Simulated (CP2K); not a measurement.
# TiH3ClO3 (SMILES [OH][Ti]([OH])([OH])[Cl]): PM6

Aim: the energy difference between two shapes of TiH3ClO3 at PM6, from 2 runs. 

The results are computed with CP2K 2026.2.

6 further runs of the same task are left out: 2 that didn't finish, 4 set aside as unsound or not needed.

## Step 1: The system as given

The species is TiH3ClO3 (8 atoms), meant as a singlet with charge 0. SMILES: `[OH][Ti]([OH])([OH])[Cl]`. Geometry: a GFN2-xTB relaxation, a rough one for these elements and not checked as a minimum. This is one conformer, not always the lowest.

Bond lengths: O1–Ti2 1.701 Å, Ti2–O3 1.698 Å, Ti2–O4 1.698 Å, Ti2–Cl5 2.144 Å, O1–H6 0.958 Å, O3–H7 0.958 Å, O4–H8 0.958 Å. Angles: O1–Ti2–O3 113.1°, O1–Ti2–O4 112.9°, O1–Ti2–Cl5 105.5°, O3–Ti2–O4 113.2°, O3–Ti2–Cl5 105.6°, O4–Ti2–Cl5 105.6°, Ti2–O1–H6 157.9°, Ti2–O3–H7 161.6°, Ti2–O4–H8 160.5°.

## Step 2: Energy and gradient at PM6

File molecule.inp:

```
&GLOBAL
 PROJECT molecule
 RUN_TYPE ENERGY_FORCE
 PRINT_LEVEL MEDIUM
&END GLOBAL

&FORCE_EVAL
 METHOD Quickstep
 &DFT
  CHARGE 0
  MULTIPLICITY 1
  &QS
   METHOD PM6
   EPS_DEFAULT 1.0E-10
   &SE
    &COULOMB
     CUTOFF [angstrom] 50
     RC_RANGE [angstrom] 0
    &END COULOMB
    &EXCHANGE
     CUTOFF [angstrom] 50
     RC_RANGE [angstrom] 0
    &END EXCHANGE
   &END SE
  &END QS
  &POISSON
   PERIODIC NONE
   POISSON_SOLVER ANALYTIC
  &END POISSON
  ! self-consistent field
  &SCF
   SCF_GUESS ATOMIC
   EPS_SCF 1.0E-06
   MAX_SCF 80
   &DIAGONALIZATION
    ALGORITHM STANDARD
   &END DIAGONALIZATION
   &MIXING
    METHOD DIRECT_P_MIXING
    ALPHA 0.4
   &END MIXING
  &END SCF
  ! extra output
  &PRINT
   &MOMENTS
    PERIODIC F
    REFERENCE COM
    MAX_MOMENT 1
   &END MOMENTS
   &MO ON
    ENERGIES T
    OCCUPATION_NUMBERS T
    NDIGITS 6
    &EACH
     QS_SCF 0
    &END EACH
    ADD_LAST NUMERIC
   &END MO
   &HIRSHFELD OFF
   &END HIRSHFELD
  &END PRINT
 &END DFT
 ! structure
 &SUBSYS
  &CELL
   ABC [angstrom] 14 13.6 13.5
   PERIODIC NONE
  &END CELL
  &COORD
   O     -0.970920     1.103410     0.755510
   Ti     0.026820     0.138880    -0.227730
   O      1.605060    -0.019620     0.378590
   O     -0.686320    -1.347560    -0.635700
   Cl     0.224040     1.211610    -2.073680
   H     -1.623830     1.309770     1.425340
   H      2.340150    -0.118900     0.984980
   H     -0.914990    -2.277580    -0.607310
  &END COORD
  &TOPOLOGY
   &CENTER_COORDINATES
   &END CENTER_COORDINATES
  &END TOPOLOGY
 &END SUBSYS
 ! extra output
 &PRINT
  &FORCES ON
  &END FORCES
 &END PRINT
&END FORCE_EVAL
```

Run with:

```console
$ OMP_NUM_THREADS=1 cp2k.psmp -i molecule.inp > molecule.out 2>&1
```

Log:

```text
CP2K| version string:                                       CP2K version 2026.2
[...]
 GLOBAL| Method name                                                        CP2K
[...]
 GLOBAL| Run type                                                   ENERGY_FORCE
[...]
                             - Atoms:                                          8
[...]
                             - Spherical basis functions:                     33
[...]
 Number of electrons:                                                         32
[...]
     1 P_Mix/Diag. 0.40E+00    0.0     1.95259147       -39.8058291908 -3.98E+01
[...]
    15 DIIS/Diag.  0.25E-06    0.0     0.00000047       -45.7113651542 -5.36E-12
  *** SCF run converged in    15 steps ***
  Core-core repulsion energy [eV]:                           2100.69767669223074
  Core Hamiltonian energy [eV]:                             -2091.42057577495962
  Two-electron integral energy [eV]:                        -2506.29320946910502
  Electronic energy [eV]:                                   -3344.56718050951258
  Total energy [eV]:                                        -1243.86950381728138
  Atomic reference energy [eV]:                              1232.14536683234701
  Heat of formation [kcal/mol]:                              -270.36504314978669
[...]
 SE_DIPOLE| Moment [Debye]          0.44676703       2.62324707      -4.25145547
 SE_DIPOLE| Derivative [a.u.]       0.00000000       0.00000000       0.00000000
 ENERGY| Total FORCE_EVAL ( QS ) energy [hartree]            -45.711365154168369
 FORCES| Atomic forces [hartree/bohr]
 FORCES|   Atom     x               y               z               |f|
 FORCES|      1 -4.29501615E-02  1.53983261E-02  4.76649928E-02   6.59831521E-02
 FORCES|      2  5.73466271E-03  3.05008872E-02 -5.03247227E-02   5.91250217E-02
 FORCES|      3  5.13829185E-02 -9.25105977E-03  4.22629508E-02   6.71710014E-02
 FORCES|      4 -1.80509828E-02 -6.45230355E-02  3.06954337E-03   6.70707252E-02
 FORCES|      5  1.24477902E-03  6.96177517E-03 -1.19705709E-02   1.39036095E-02
 FORCES|      6  4.25310785E-03  1.25222282E-02 -7.01072709E-03   1.49681468E-02
 FORCES|      7  3.49943248E-03  1.89869942E-03 -1.26792926E-02   1.32896783E-02
 FORCES|      8 -5.11375624E-03  6.49217912E-03 -1.10121737E-02   1.37683282E-02
 FORCES| Sum    -3.74700271E-16  2.49800181E-16 -1.07552856E-16
 FORCES| Total atomic force                                       4.62998963E-16
[...]
```

Wall time 1.5 s (1 thread of Intel Xeon Platinum 8259CL at 2.50GHz (Skylake/Cascade Lake), shared host); peak memory 0.18 GiB.

## Step 3: The distorted shape

File qs.inp:

```
&global
   project_name qs
   run_type ENERGY_FORCE
   print_level MEDIUM
&end

&force_eval
   method Quickstep
   &dft
      &qs
         method PM6
         eps_default 1.0E-10
         &se
            &coulomb
               cutoff [angstrom] 50
               rc_range [angstrom] 0
            &end
            &exchange
               cutoff [angstrom] 50
               rc_range [angstrom] 0
            &end
         &end
      &end
      &poisson
         periodic NONE
         poisson_solver ANALYTIC
      &end
      &scf
         scf_guess ATOMIC
         eps_scf 1.0E-06
         max_scf 80
         &diagonalization
            algorithm STANDARD
         &end
         &mixing
            method DIRECT_P_MIXING
            alpha 0.4
         &end
      &end
      &print
         &moments
            periodic F
            reference COM
            max_moment 1
         &end
         &mo ON
            energies T
            occupation_numbers T
            ndigits 6
            &each
               qs_scf 0
            &end
            add_last NUMERIC
         &end
         &hirshfeld OFF
         &end
      &end
   &end
   &subsys
      &cell
         abc 13.9 13.5 13.5
         periodic NONE
      &end
      &coord
         O     -0.961666     1.100683     0.692715
         Ti     0.160748     0.155428    -0.192671
         O      1.565479    -0.027742     0.272684
         O     -0.758250    -1.329869    -0.653113
         Cl     0.213969     1.187870    -2.133342
         H     -1.621579     1.382385     1.395932
         H      2.276995    -0.056620     0.988145
         H     -0.917860    -2.119439    -0.571447
      &end
      &topology
         &center_coordinates
         &end
      &end
   &end
   &print
      &forces ON
      &end
   &end
&end
```

Run with:

```console
$ OMP_NUM_THREADS=1 cp2k.psmp qs.inp > qs.out
```

Log:

```text
CP2K| version string:                                       CP2K version 2026.2
[...]
 GLOBAL| Method name                                                        CP2K
[...]
 GLOBAL| Run type                                                   ENERGY_FORCE
[...]
                             - Atoms:                                          8
[...]
                             - Spherical basis functions:                     33
[...]
 Number of electrons:                                                         32
[...]
     1 P_Mix/Diag. 0.40E+00    0.0     1.93120468       -39.6357533682 -3.96E+01
[...]
    16 DIIS/Diag.  0.14E-06    0.0     0.00000039       -45.6482439414 -7.03E-12
  *** SCF run converged in    16 steps ***
  Core-core repulsion energy [eV]:                           2120.08751008599666
  Core Hamiltonian energy [eV]:                             -2092.26640986569100
  Two-electron integral energy [eV]:                        -2539.94597697516656
  Electronic energy [eV]:                                   -3362.23939835327428
  Total energy [eV]:                                        -1242.15188826727785
  Atomic reference energy [eV]:                              1232.14536683234701
  Heat of formation [kcal/mol]:                              -230.75588446389008
[...]
 SE_DIPOLE| Moment [Debye]         -1.52995427       1.56508666      -5.79872847
 SE_DIPOLE| Derivative [a.u.]       0.00000000       0.00000000       0.00000000
 ENERGY| Total FORCE_EVAL ( QS ) energy [hartree]            -45.648243941404672
 FORCES| Atomic forces [hartree/bohr]
 FORCES|   Atom     x               y               z               |f|
 FORCES|      1 -4.38217738E-02  2.09180621E-02  5.97171048E-02   7.69678230E-02
 FORCES|      2 -1.86994418E-01  2.80780884E-02 -1.25746105E-01   2.27084509E-01
 FORCES|      3  2.06534957E-01 -2.45170529E-02  1.08731340E-01   2.34691880E-01
 FORCES|      4  1.85530536E-02  2.57570916E-02  1.26459471E-02   3.41696290E-02
 FORCES|      5  2.87932800E-03  2.47448054E-03 -3.37061934E-03   5.07687487E-03
 FORCES|      6  1.52913345E-02  2.99867344E-03 -2.36485146E-02   2.83208261E-02
 FORCES|      7  9.76953897E-03 -3.10015083E-03 -1.85271894E-02   2.11733694E-02
 FORCES|      8 -2.22120201E-02 -5.26091924E-02 -9.80196354E-03   5.79411724E-02
 FORCES| Sum     1.49880108E-15  3.95516953E-16 -4.05925293E-16
 FORCES| Total atomic force                                       1.60237751E-15
[...]
```

Wall time 1.4 s (1 thread of Intel Xeon Platinum 8259CL at 2.50GHz (Skylake/Cascade Lake), shared host); peak memory 0.19 GiB.

## Step 4: Results

Level: PM6.

| quantity | value |
| --- | --- |
| first shape: total energy | -45.71137 Eh |
| first shape: dipole moment | 5.02 D |
| first shape: HOMO energy | -10.98 eV |
| first shape: heat of formation at this unrelaxed shape | -270.4 kcal/mol |
| first shape: largest force on an atom | 3.454 eV/Å |
| distorted shape: total energy | -45.64824 Eh |
| distorted shape: dipole moment | 6.20 D |
| distorted shape: HOMO energy | -10.76 eV |
| distorted shape: heat of formation at this unrelaxed shape | -230.8 kcal/mol |
| distorted shape: largest force on an atom | 12.068 eV/Å |
| energy change with the atoms displaced | 1.718 eV |

In words: With the atoms displaced the energy rises by 1.72 eV (40 kcal/mol). The first shape isn't relaxed at this level, so the change isn't measured from a minimum. The largest force (first shape) is 3.45 eV/Å: the shape isn't a stationary point for this species at this level.
